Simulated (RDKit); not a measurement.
**extended Hückel run of CH4BrFSn (SMILES [CH3][SnH]([F])[Br])**

Wanted: energy and one-electron properties of CH4BrFSn. The job is set up through a Python script.

Program for the calculation: RDKit 2026.09.1.

1 further run of the same task is left out (set aside as unsound or not needed).

## 1. Starting point

CH4BrFSn: 8 atoms, total charge 0, spin state singlet. SMILES: `[CH3][SnH]([F])[Br]`. Geometry: relaxed at PBE0-D4/def2-TZVP.

Bond lengths: C1–Sn2 2.115 Å, Sn2–F3 1.920 Å, Sn2–Br4 2.469 Å, C1–H5 1.089 Å, C1–H6 1.090 Å, C1–H7 1.089 Å, Sn2–H8 1.700 Å. Some angles: C1–Sn2–F3 105.6°, C1–Sn2–Br4 109.6°, F3–Sn2–Br4 104.9°, C1–Sn2–H8 121.8°, F3–Sn2–H8 105.1°, Br4–Sn2–H8 108.5°, Sn2–C1–H5 108.1°, Sn2–C1–H6 109.4°, Sn2–C1–H7 109.8°, H5–C1–H6 109.8°.

## 2. Energy and one-electron properties at extended Hückel

File mol.xyz:

```xyz
8

C     -0.265400     1.154200     0.187800
Sn     0.304900    -0.815900    -0.330200
F      1.789200    -1.241900     0.811400
Br    -1.477300    -2.392200     0.328700
H     -0.499500     1.169900     1.251300
H      0.559000     1.835900    -0.019700
H     -1.143800     1.446400    -0.386400
H      0.825000    -1.213900    -1.898700
```

File ff.py:

```python
# eht eht with RDKit
import json
import numpy as np
from rdkit import Chem
from rdkit.Chem import AllChem
from rdkit.Chem import rdDetermineBonds
from rdkit.Chem import rdEHTTools

mol = Chem.MolFromXYZFile("mol.xyz")
symbols = [a.GetSymbol() for a in mol.GetAtoms()]
start = mol.GetConformer().GetPositions().copy()

ok, res = rdEHTTools.RunMol(mol, keepOverlapAndHamiltonianMatrices=True)
if not ok:
    raise RuntimeError("the extended Hueckel run failed")
eps = np.array(res.GetOrbitalEnergies())
nel = res.numElectrons
homo = (nel + 1) // 2 - 1
print(f"{res.numOrbitals} orbitals, {nel} valence electrons, sum of one-electron energies {res.totalEnergy:.4f} eV")
for i in range(max(0, homo - 3), min(len(eps), homo + 6)):
    print(f"{i + 1:4d} {eps[i]:10.4f} eV", "(HOMO)" if i == homo else "(LUMO)" if i == homo + 1 else "")
q = np.array(res.GetAtomicCharges())
print("Mulliken charges:", " ".join(f"{a}{i + 1}={c:+.3f}" for i, (a, c) in enumerate(zip(symbols, q))))
op = res.GetReducedOverlapPopulationMatrix()
pairs = [(k, i, op[i * (i + 1) // 2 + k]) for i in range(len(symbols)) for k in range(i) if abs(op[i * (i + 1) // 2 + k]) > 0.1]
print("reduced overlap populations above 0.1")
for k, i, p in pairs:
    print(f"  {symbols[k]}{k + 1}-{symbols[i]}{i + 1} {p:7.3f}")
json.dump(dict(symbols=symbols, start=start.tolist(), energy=res.totalEnergy * 23.060548, homo=eps[homo], lumo=eps[homo + 1] if homo + 1 < len(eps) else None, orbital_energies=eps.round(4).tolist(), charges_mulliken=q.tolist(), bond_orders=[[k + 1, i + 1, round(p, 4)] for k, i, p in pairs], nel=nel), open("results.json", "w"))
```

Run with:

```
$ python ff.py
```

The program printed:

```text
20 orbitals, 26 valence electrons, sum of one-electron energies -488.8905 eV
  10   -14.0429 eV
  11   -13.3628 eV
  12   -13.1180 eV
  13   -12.8387 eV (HOMO)
  14     2.4548 eV (LUMO)
  15     3.5555 eV
  16     4.5359 eV
  17     5.5532 eV
  18     6.6466 eV
Mulliken charges: C1=-0.458 Sn2=+1.827 F3=-0.782 Br4=-0.406 H5=+0.040 H6=+0.039 H7=+0.038 H8=-0.298
reduced overlap populations above 0.1
  C1-Sn2   0.611
  Sn2-F3   0.284
  Sn2-Br4   0.628
  C1-H5   0.789
  C1-H6   0.789
  C1-H7   0.790
  Sn2-H8   0.656
```

It took 0.2 s on 1 thread of Intel Xeon Platinum 8375C at 2.90GHz (Ice Lake), shared host.

Atomic charges (e):

```csv
atom,Mulliken
C1,-0.458
Sn2,+1.827
F3,-0.782
Br4,-0.406
H5,+0.040
H6,+0.039
H7,+0.038
H8,-0.298
```

## 3. Results

At extended Hückel:

| quantity | value |
| --- | --- |
| sum of orbital energies | -17.96639 Eh |
| HOMO energy | -12.84 eV |
| LUMO energy | 2.45 eV |
| HOMO–LUMO gap | 15.29 eV |

**Reading.** Mulliken charges run from -0.78 on F3 to +1.83 on Sn2.
